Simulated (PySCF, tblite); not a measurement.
# C₅H₁₃BO₂Si: geometry, infrared bands and NMR shifts

What infrared bands and NMR shifts should C₅H₁₃BO₂Si (`C=CC[Si](O)(O)BCC`) show?

Computed with tblite 0.8.0 and PySCF 2.14.0, with density-fitted response routines of our own, on a single molecule in the gas phase. Atoms count from 0, in the outputs and in this text.

### 1 The molecule as given

22 atoms, charge 0, multiplicity 1; geometry from: force field or distance geometry start.

Bonds of the start (Å): C0–C1 1.35, C1–C2 1.49, C2–Si3 1.87, Si3–O4 1.71, Si3–O5 1.72, Si3–B6 1.95, B6–C7 1.59, C7–C8 1.52, C0–H9 1.09, C0–H10 1.08, C1–H11 1.09, C2–H12 1.10, C2–H13 1.12, O4–H14 0.98, O5–H15 0.99, B6–H16 1.19, C7–H17 1.12, C7–H18 1.11, C8–H19 1.11, C8–H20 1.11, C8–H21 1.11.

### 2 Relaxing the molecule with GFN2-xTB

What the job is given:

```
{"job": {"kind": "relax", "xc": "GFN2-xTB", "basis": "xTB"}, "charge": 0, "multiplicity": 1}
C      2.660800     1.199800     0.839500
C      1.462100     1.491400     0.282800
C      1.080000     0.957600    -1.053900
Si     0.642400    -0.856800    -0.991100
O      0.114400    -1.381000    -2.525900
O      2.024800    -1.766500    -0.522300
B     -0.780900    -1.140300     0.307800
C     -2.179300    -0.402900     0.148200
C     -2.446900     0.528800     1.315200
H      2.909800     1.611200     1.814800
H      3.364200     0.565000     0.325700
H      0.781500     2.143600     0.822600
H      1.884400     1.125900    -1.779700
H      0.176400     1.508200    -1.413100
H     -0.085200    -2.335300    -2.425000
H      1.730200    -2.709400    -0.515400
H     -0.589100    -1.839600     1.247300
H     -2.988100    -1.179900     0.093500
H     -2.194000     0.177100    -0.796300
H     -3.430900     1.028200     1.179700
H     -2.478300    -0.026100     2.275500
H     -1.668900     1.320500     1.369500
```

Run with:

```
$ OMP_NUM_THREADS=1 python probes_run.py task.json out
```

This one command runs all jobs of the session in turn.

The log of the run:

```text
step      E/eV     max force
  0    -773.64749    2.088
  1    -773.84097    1.681
  2    -773.91374    0.638
  3    -773.95286    0.702
  4    -773.98566    0.372
  5    -774.00136    0.301
  6    -774.02135    0.483
  7    -774.04288    0.679
  8    -774.06406    0.584
  9    -774.07934    0.277
 10    -774.09192    0.220
 11    -774.10495    0.350
 12    -774.11853    0.452
 13    -774.12916    0.333
 14    -774.13652    0.175
 15    -774.14309    0.190
 16    -774.15057    0.258
 17    -774.15725    0.241
 18    -774.16103    0.110
 19    -774.16307    0.094
 20    -774.16488    0.114
 21    -774.16642    0.123
 22    -774.16750    0.085
 23    -774.16816    0.051
 24    -774.16874    0.069
 25    -774.16953    0.092
 26    -774.17050    0.078
 27    -774.17151    0.081
 28    -774.17264    0.072
 29    -774.17402    0.090
 30    -774.17549    0.093
 31    -774.17692    0.106
 32    -774.17841    0.112
 33    -774.18020    0.094
 34    -774.18256    0.119
 35    -774.18563    0.100
 36    -774.18902    0.129
 37    -774.19302    0.150
 38    -774.16513    1.563
 39    -774.19873    0.230
 40    -774.20273    0.181
 41    -774.16117    2.024
 42    -774.21282    0.152
 43    -774.21818    0.149
 44    -774.20304    1.491
 45    -774.22661    0.209
 46    -774.23025    0.281
 47    -774.23332    0.956
 48    -774.24032    0.403
 49    -774.24474    0.321
 50    -774.26106    0.462
 51    -774.26622    0.189
 52    -774.27326    0.285
 53    -774.28203    0.174
 54    -774.28925    0.372
 55    -774.29385    0.489
 56    -774.29937    0.204
 57    -774.30339    0.238
 58    -774.30725    0.305
 59    -774.31064    0.203
 60    -774.31503    0.182
 61    -774.31960    0.147
 62    -774.32294    0.122
 63    -774.32486    0.312
 64    -774.32847    0.225
 65    -774.33137    0.126
 66    -774.33532    0.099
 67    -774.33639    0.128
 68    -774.33900    0.148
 69    -774.34099    0.122
 70    -774.34255    0.076
 71    -774.34382    0.067
 72    -774.34494    0.075
 73    -774.34620    0.067
 74    -774.34765    0.101
 75    -774.34910    0.101
 76    -774.35029    0.086
 77    -774.35161    0.093
 78    -774.35336    0.107
 79    -774.35619    0.115
 80    -774.35907    0.181
 81    -774.36225    0.117
 82    -774.36417    0.193
 83    -774.36646    0.185
 84    -774.36871    0.207
 85    -774.37124    0.155
 86    -774.37274    0.125
 87    -774.37393    0.074
 88    -774.37432    0.229
 89    -774.37570    0.064
 90    -774.37658    0.094
 91    -774.37801    0.080
 92    -774.37866    0.078
 93    -774.37984    0.076
 94    -774.38146    0.110
 95    -774.38287    0.121
 96    -774.38430    0.101
 97    -774.38497    0.169
 98    -774.38615    0.122
 99    -774.38693    0.114
100    -774.38811    0.084
101    -774.38863    0.067
102    -774.38927    0.057
103    -774.38970    0.042
104    -774.39017    0.045
105    -774.39061    0.071
106    -774.39096    0.060
107    -774.39137    0.059
108    -774.39166    0.058
109    -774.39187    0.048
110    -774.39216    0.039
111    -774.39249    0.039
112    -774.39270    0.036
113    -774.39286    0.031
114    -774.39301    0.029
115    -774.39323    0.034
116    -774.39352    0.038
117    -774.39381    0.032
118    -774.39404    0.027
119    -774.39420    0.025
120    -774.39435    0.025
121    -774.39449    0.022
122    -774.39460    0.019
123    -774.39470    0.020
124    -774.39481    0.025
125    -774.39496    0.037
126    -774.39516    0.044
127    -774.39544    0.040
128    -774.39578    0.037
129    -774.39617    0.040
130    -774.39655    0.045
131    -774.39693    0.064
132    -774.39733    0.068
133    -774.39775    0.058
134    -774.39819    0.047
135    -774.39863    0.048
136    -774.39904    0.042
137    -774.39943    0.043
138    -774.39983    0.043
139    -774.40028    0.055
140    -774.40080    0.053
141    -774.40138    0.067
142    -774.40200    0.085
143    -774.40259    0.093
144    -774.40281    0.099
145    -774.40360    0.081
146    -774.40410    0.063
147    -774.40532    0.052
148    -774.40589    0.061
149    -774.40713    0.068
150    -774.40796    0.061
151    -774.40864    0.039
152    -774.40893    0.104
153    -774.40928    0.048
154    -774.40960    0.072
155    -774.40988    0.072
156    -774.41031    0.044
157    -774.41079    0.052
158    -774.41158    0.054
159    -774.41232    0.066
160    -774.41322    0.103
161    -774.41441    0.156
162    -774.41519    0.144
163    -774.41611    0.095
164    -774.41674    0.075
165    -774.41739    0.055
166    -774.41785    0.060
167    -774.41830    0.050
168    -774.41879    0.046
169    -774.41921    0.053
170    -774.41957    0.049
171    -774.41971    0.057
172    -774.42001    0.038
173    -774.42028    0.029
174    -774.42089    0.040
175    -774.42145    0.060
176    -774.42202    0.069
177    -774.42282    0.080
178    -774.42401    0.071
179    -774.42495    0.065
180    -774.42473    0.145
181    -774.42599    0.054
182    -774.42634    0.044
183    -774.42701    0.037
184    -774.42726    0.034
185    -774.42763    0.039
186    -774.42775    0.046
187    -774.42797    0.043
188    -774.42820    0.025
189    -774.42831    0.017
190    -774.42836    0.018
191    -774.42840    0.018
192    -774.42845    0.016
193    -774.42849    0.016
194    -774.42854    0.018
195    -774.42859    0.018
196    -774.42864    0.017
197    -774.42869    0.017
198    -774.42873    0.017
199    -774.42878    0.018
200    -774.42884    0.015
201    -774.42890    0.019
202    -774.42896    0.017
203    -774.42902    0.019
204    -774.42911    0.024
205    -774.42923    0.027
206    -774.42939    0.025
207    -774.42958    0.030
208    -774.42978    0.027
209    -774.42995    0.025
210    -774.43009    0.023
211    -774.43018    0.013
212    -774.43023    0.019
213    -774.43026    0.017
214    -774.43029    0.009
```

Along the way: (not every step is listed)

| step | energy from step 0 (eV) | largest force (eV/Å) |
| --- | --- | --- |
| 0 | 0.0000 | 2.0883 |
| 1 | -0.1935 | 1.6814 |
| 2 | -0.2663 | 0.6383 |
| 3 | -0.3054 | 0.7020 |
| 4 | -0.3382 | 0.3720 |
| 5 | -0.3539 | 0.3015 |
| 6 | -0.3739 | 0.4827 |
| 7 | -0.3954 | 0.6786 |
| 8 | -0.4166 | 0.5841 |
| 28 | -0.5252 | 0.0717 |
| 48 | -0.5928 | 0.4033 |
| 68 | -0.6915 | 0.1478 |
| 88 | -0.7268 | 0.2287 |
| 108 | -0.7442 | 0.0580 |
| 128 | -0.7483 | 0.0368 |
| 148 | -0.7584 | 0.0613 |
| 168 | -0.7713 | 0.0465 |
| 188 | -0.7807 | 0.0247 |
| 208 | -0.7823 | 0.0266 |
| 209 | -0.7825 | 0.0252 |
| 210 | -0.7826 | 0.0228 |
| 211 | -0.7827 | 0.0135 |
| 212 | -0.7827 | 0.0190 |
| 213 | -0.7828 | 0.0170 |
| 214 | -0.7828 | 0.0088 |

Close pairs (by a distance rule), those that changed most:

| bond | before (Å) | after (Å) | change (Å) |
| --- | --- | --- | --- |
| C2–Si3 | 1.867 | 1.944 | +0.076 |
| Si3–O4 | 1.706 | 1.636 | -0.069 |
| Si3–O5 | 1.720 | 1.652 | -0.068 |
| O5–H15 | 0.988 | 0.952 | -0.035 |
| C0–C1 | 1.353 | 1.323 | -0.031 |
| C7–H17 | 1.123 | 1.094 | -0.029 |
| C2–H13 | 1.117 | 1.089 | -0.028 |
| O4–H14 | 0.980 | 0.955 | -0.025 |

The final coordinates are the input of the step that follows.

### 3 Harmonic vibrations with GFN2-xTB

What the job is given:

```
{"job": {"kind": "ir", "xc": "GFN2-xTB", "basis": "xTB"}, "charge": 0, "multiplicity": 1}
C      3.322237     1.148053     0.369383
C      2.052859     1.303713     0.031292
C      1.420466     0.738861    -1.184832
Si     0.428379    -0.878859    -0.764083
O     -0.344238    -1.394642    -2.111336
O      1.574724    -2.040801    -0.508208
B     -0.886642    -0.601039     0.655505
C     -2.320450    -0.073545     0.298646
C     -3.346057     0.001305     1.431824
H      3.727671     1.549404     1.282784
H      4.012818     0.616680    -0.265538
H      1.383544     1.839490     0.693955
H      2.184703     0.504051    -1.926876
H      0.743187     1.471449    -1.622220
H      0.149491    -1.815611    -2.811622
H      2.251511    -1.895369     0.145888
H     -0.617521    -0.771233     1.785784
H     -2.737953    -0.662800    -0.523292
H     -2.200405     0.927815    -0.132506
H     -4.292785     0.406829     1.078430
H     -3.532851    -0.989755     1.838530
H     -2.983100     0.635387     2.237644
```

The log of the run:

```text
mode    cm-1     km/mol
  1      16.6      0.15
  2      34.0      1.36
  3      40.0      0.17
  4      61.8      1.06
  5      91.4      2.04
  6     115.6      0.36
  7     159.7     13.47
  8     202.5      7.44
  9     204.6     24.15
 10     220.3     15.28
 11     240.1     14.62
 12     277.5     42.12
 13     282.2     26.64
 14     311.5    122.22
 15     344.5     20.04
 16     414.1      7.66
 17     455.8      6.37
 18     567.1     41.60
 19     667.8      9.92
 20     730.4     71.53
 21     735.2     49.86
 22     776.9     20.11
 23     788.9    191.99
 24     809.3    175.53
 25     856.7    339.71
 26     871.1     17.80
 27     888.2    160.17
 28     917.9     47.24
 29     956.6     22.27
 30     959.9     10.43
 31    1021.2      7.42
 32    1022.2      3.63
 33    1052.6     14.08
 34    1058.9      3.98
 35    1133.9     10.38
 36    1179.5     71.11
 37    1199.7      3.20
 38    1221.2      2.10
 39    1302.2      5.57
 40    1314.1     13.49
 41    1414.5      2.75
 42    1415.9     11.25
 43    1442.0     23.66
 44    1472.9      0.87
 45    1509.8      2.19
 46    1512.1      2.14
 47    1705.8     51.90
 48    2612.0    110.03
 49    2915.3     23.18
 50    2961.0     21.90
 51    2980.2     35.86
 52    2991.7     38.83
 53    3016.5     54.31
 54    3032.9     39.68
 55    3036.9     66.61
 56    3039.6     36.37
 57    3093.2     28.85
 58    3117.7     68.97
 59    3649.2     15.07
 60    3697.0     15.20
```

Which atoms move in the most intense modes:

| cm⁻¹ | km/mol | atoms |
| --- | --- | --- |
| 312 | 122.2 | H15 27 %, O5 19 %, H14 11 %, O4 11 % |
| 730 | 71.5 | B6 17 %, C2 16 %, H16 13 % |
| 789 | 192.0 | H14 43 %, O5 25 %, O4 13 %, Si3 12 % |
| 809 | 175.5 | H15 67 %, O4 18 % |
| 857 | 339.7 | Si3 30 %, H14 26 %, O5 24 % |
| 888 | 160.2 | Si3 34 %, O4 29 %, H15 15 % |
| 1180 | 71.1 | H13 47 %, C2 28 % |
| 2612 | 110.0 | H16 92 % |

### 4 Shielding tensors: PBE0/pcSseg-1

Settings changed since step 3:

```diff
@@ -1,2 +1,2 @@
-{"job": {"kind": "ir", "xc": "GFN2-xTB", "basis": "xTB"}, "charge": 0, "multiplicity": 1}
+{"job": {"kind": "nmr", "xc": "PBE0", "basis": "pcSseg-1"}, "charge": 0, "multiplicity": 1}
 C      3.322237     1.148053     0.369383
```

With the program's defaults for keys left out, this is: GIAO PBE0/pcSseg-1 NMR shielding, non-relativistic, gas phase.

The log of the run:

```text
coarse grid: 18376 points
cycle   1  E = -662.3046465793  dE =  9.424e-01  |g| = 1.041e+00  |ddm| = 4.120e+00
cycle   2  E = -662.1091984004  dE =  1.954e-01  |g| = 1.471e+00  |ddm| = 2.706e+00
cycle   3  E = -662.5082934975  dE = -3.991e-01  |g| = 1.369e-01  |ddm| = 1.929e+00
cycle   4  E = -662.5122564155  dE = -3.963e-03  |g| = 4.541e-02  |ddm| = 1.695e-01
cycle   5  E = -662.5127206164  dE = -4.642e-04  |g| = 1.603e-02  |ddm| = 4.773e-02
cycle   6  E = -662.5127796927  dE = -5.908e-05  |g| = 5.107e-03  |ddm| = 1.573e-02
cycle   7  E = -662.5127860522  dE = -6.360e-06  |g| = 1.080e-03  |ddm| = 4.808e-03
final grid: 171432 points
cycle   8  E = -662.5837436709  dE = -4.281e-05  |g| = 1.112e-02  |ddm| = 2.874e-02
cycle   9  E = -662.5837243302  dE =  1.934e-05  |g| = 1.488e-02  |ddm| = 2.270e-02
cycle  10  E = -662.5837715103  dE = -4.718e-05  |g| = 1.343e-03  |ddm| = 1.398e-02
cycle  11  E = -662.5837718619  dE = -3.517e-07  |g| = 2.287e-04  |ddm| = 1.337e-03
cycle  12  E = -662.5837718711  dE = -9.140e-09  |g| = 1.156e-04  |ddm| = 2.825e-04
cycle  13  E = -662.5837718744  dE = -3.280e-09  |g| = 3.635e-05  |ddm| = 1.271e-04
cycle  14  E = -662.5837718747  dE = -3.195e-10  |g| = 7.996e-06  |ddm| = 3.462e-05
converged SCF energy = -662.5837718747

GIAO shielding tensors (ppm)
atom      isotropic    diamagn.    paramagn.     s11        s22        s33       span
  0 C       70.320     253.601    -183.281    -40.234     94.045    157.149    197.382
  1 C       42.305     259.090    -216.784    -79.615     42.436    164.095    243.709
  2 C      149.008     258.595    -109.587    125.313    154.520    167.190     41.877
  3 Si     364.525     880.042    -515.517    311.890    380.928    400.756     88.866
  4 O      294.188     388.171     -93.983    258.011    294.297    330.257     72.245
  5 O      307.238     391.154     -83.916    266.295    314.997    340.421     74.127
  6 B      -10.757     204.069    -214.826    -99.727    -60.088    127.545    227.272
  7 C      152.705     254.942    -102.237    113.403    160.012    184.700     71.297
  8 C      171.086     243.427     -72.341    154.517    172.327    186.413     31.896
  9 H       26.732      30.046      -3.314     23.591     25.720     30.884      7.292
 10 H       26.464      31.285      -4.821     22.909     25.885     30.598      7.688
 11 H       25.967      34.719      -8.751     23.641     25.085     29.176      5.536
 12 H       29.970      33.264      -3.294     26.740     29.681     33.487      6.746
 13 H       29.930      34.225      -4.295     27.125     28.943     33.722      6.597
 14 H       30.025      30.785      -0.759     21.763     25.223     43.089     21.327
 15 H       29.903      34.336      -4.434     20.561     25.433     43.714     23.153
 16 H       22.213      34.684     -12.472     10.796     27.190     28.652     17.856
 17 H       29.172      32.859      -3.687     23.010     30.020     34.487     11.477
 18 H       30.105      34.650      -4.544     24.497     30.904     34.916     10.419
 19 H       30.466      26.803       3.663     25.304     28.893     37.201     11.897
 20 H       30.388      28.016       2.372     26.811     28.172     36.181      9.369
 21 H       30.357      29.241       1.116     26.638     28.399     36.035      9.397
```

Wall time 64 s (1 thread of Arm Neoverse V1, shared host); peak memory 1 GiB.

Shifts follow as δ = σ(reference) − σ, with reference shieldings (ppm) from runs at the same level and on the same kind of geometry: 1H TMS 31.72, 13C TMS 186.9, 29Si TMS 349.2, 17O H2O 336.1, 11B BF3·OEt2 100.1. The references are single molecules in the gas phase, so shifts against H2O, NH3, PH3, H3PO4 or CFCl3 are not on the usual liquid scales and can be off by tens of ppm. Atoms listed in one row are averaged.

| atoms | environment | σ (ppm) | δ (ppm) | δ scaled to CDCl3 |
| --- | --- | --- | --- | --- |
| C1 | alkene CH | 42.3 | 144.6 | 139.2 |
| C0 | terminal =CH2 carbon | 70.3 | 116.6 | 111.9 |
| C2 | allylic sp3 CH2 bonded to Si | 149.0 | 37.9 | 35.1 |
| C7 | sp3 CH2 bonded to B | 152.7 | 34.2 | 31.5 |
| C8 | methyl carbon | 171.1 | 15.8 | 13.5 |
| H16 | hydrogen on a boron bonded to C, Si | 22.21 | 9.50 | – |
| H11 | hydrogen on an alkene CH | 25.97 | 5.75 | 5.53 |
| H10 | hydrogen on a terminal =CH2 carbon | 26.46 | 5.25 | 5.06 |
| H9 | hydrogen on a terminal =CH2 carbon | 26.73 | 4.99 | 4.81 |
| H17, H18 | hydrogen on an sp3 CH2 bonded to B | 29.64 | 2.08 | 2.06 |
| H12, H13 | hydrogen on an allylic sp3 CH2 bonded to Si | 29.95 | 1.77 | 1.77 |
| H14, H15 | hydrogen on an oxygen bonded to Si | 29.96 | 1.75 | – |
| H19, H20, H21 | hydrogen on a methyl carbon | 30.40 | 1.31 | 1.34 |
| Si3 | silicon bonded to C, B, 2 O | 364.5 | -15.4 | – |
| O4, O5 | oxygen bonded to Si, H | 300.7 | 35.4 | – |
| B6 | boron bonded to C, Si, H | -10.8 | 110.8 | – |

The scaled column applies a straight-line fit of computed shieldings to shifts measured in CDCl3 (root-mean-square error 0.16 ppm for H, 1.9 ppm for C).

Charges from the same density, by scheme (e):

| atoms | Mulliken | IAO | Hirshfeld | ESP fit |
| --- | --- | --- | --- | --- |
| C0 | -0.17 | -0.36 | -0.12 | -0.57 |
| C1 | -0.27 | -0.12 | -0.04 | 0.05 |
| C2 | -0.51 | -0.58 | -0.17 | -0.58 |
| Si3 | 1.17 | 1.34 | 0.42 | 0.60 |
| O4, O5 | -0.56 | -0.80 | -0.32 | -0.72 |
| B6 | -0.11 | -0.12 | 0.10 | 0.32 |
| C7 | -0.52 | -0.39 | -0.13 | 0.12 |
| C8 | -0.25 | -0.41 | -0.12 | -0.35 |

Mayer bond orders: C0–C1 1.96, C1–C2 1.05, C2–Si3 0.81, Si3–O4 1.07, Si3–O5 1.00, Si3–B6 0.91, B6–C7 1.00, C7–C8 1.06.

### 5 Summary of results

| quantity | value |
| --- | --- |
| strongest single infrared mode (GFN2-xTB) | 857 cm⁻¹, 340 km/mol |
| zero-point energy (GFN2-xTB) | 108.8 kcal/mol |
| 13C shifts against TMS (PBE0/pcSseg-1) | 144.6, 116.6, 37.9, 34.2, 15.8 ppm |
| 1H shifts against TMS (PBE0/pcSseg-1, means over atoms taken as alike) | 9.50, 5.75, 5.25, 4.99, 2.08, 1.77, 1.75, 1.31 ppm |
| 29Si shifts against TMS (PBE0/pcSseg-1) | -15.4 ppm |
| 17O shifts against H2O (PBE0/pcSseg-1, means over atoms taken as alike) | 35.4 ppm |
| 11B shifts against BF3·OEt2 (PBE0/pcSseg-1) | 110.8 ppm |

The optimisation took 214 steps and gained 0.783 eV; among the close pairs (by a distance rule), C2–Si3 changed most, from 1.867 to 1.944 Å. All 60 modes are real, so the xTB geometry is a minimum. The strongest single mode, at 857 cm⁻¹, has its largest shares on Si3, H14 and O5 (the list is cut at 3 atoms). GFN2-xTB is a fitted tight-binding method: band positions and strengths are rough. Its intensities can rank the bands wrongly. The most deshielded carbon is C1 (alkene CH), at 144.6 ppm: an sp2 carbon of a C=C bond. At PBE0/pcSseg-1: The largest span, 244 ppm, is at C1, where the paramagnetic term is -217 ppm.
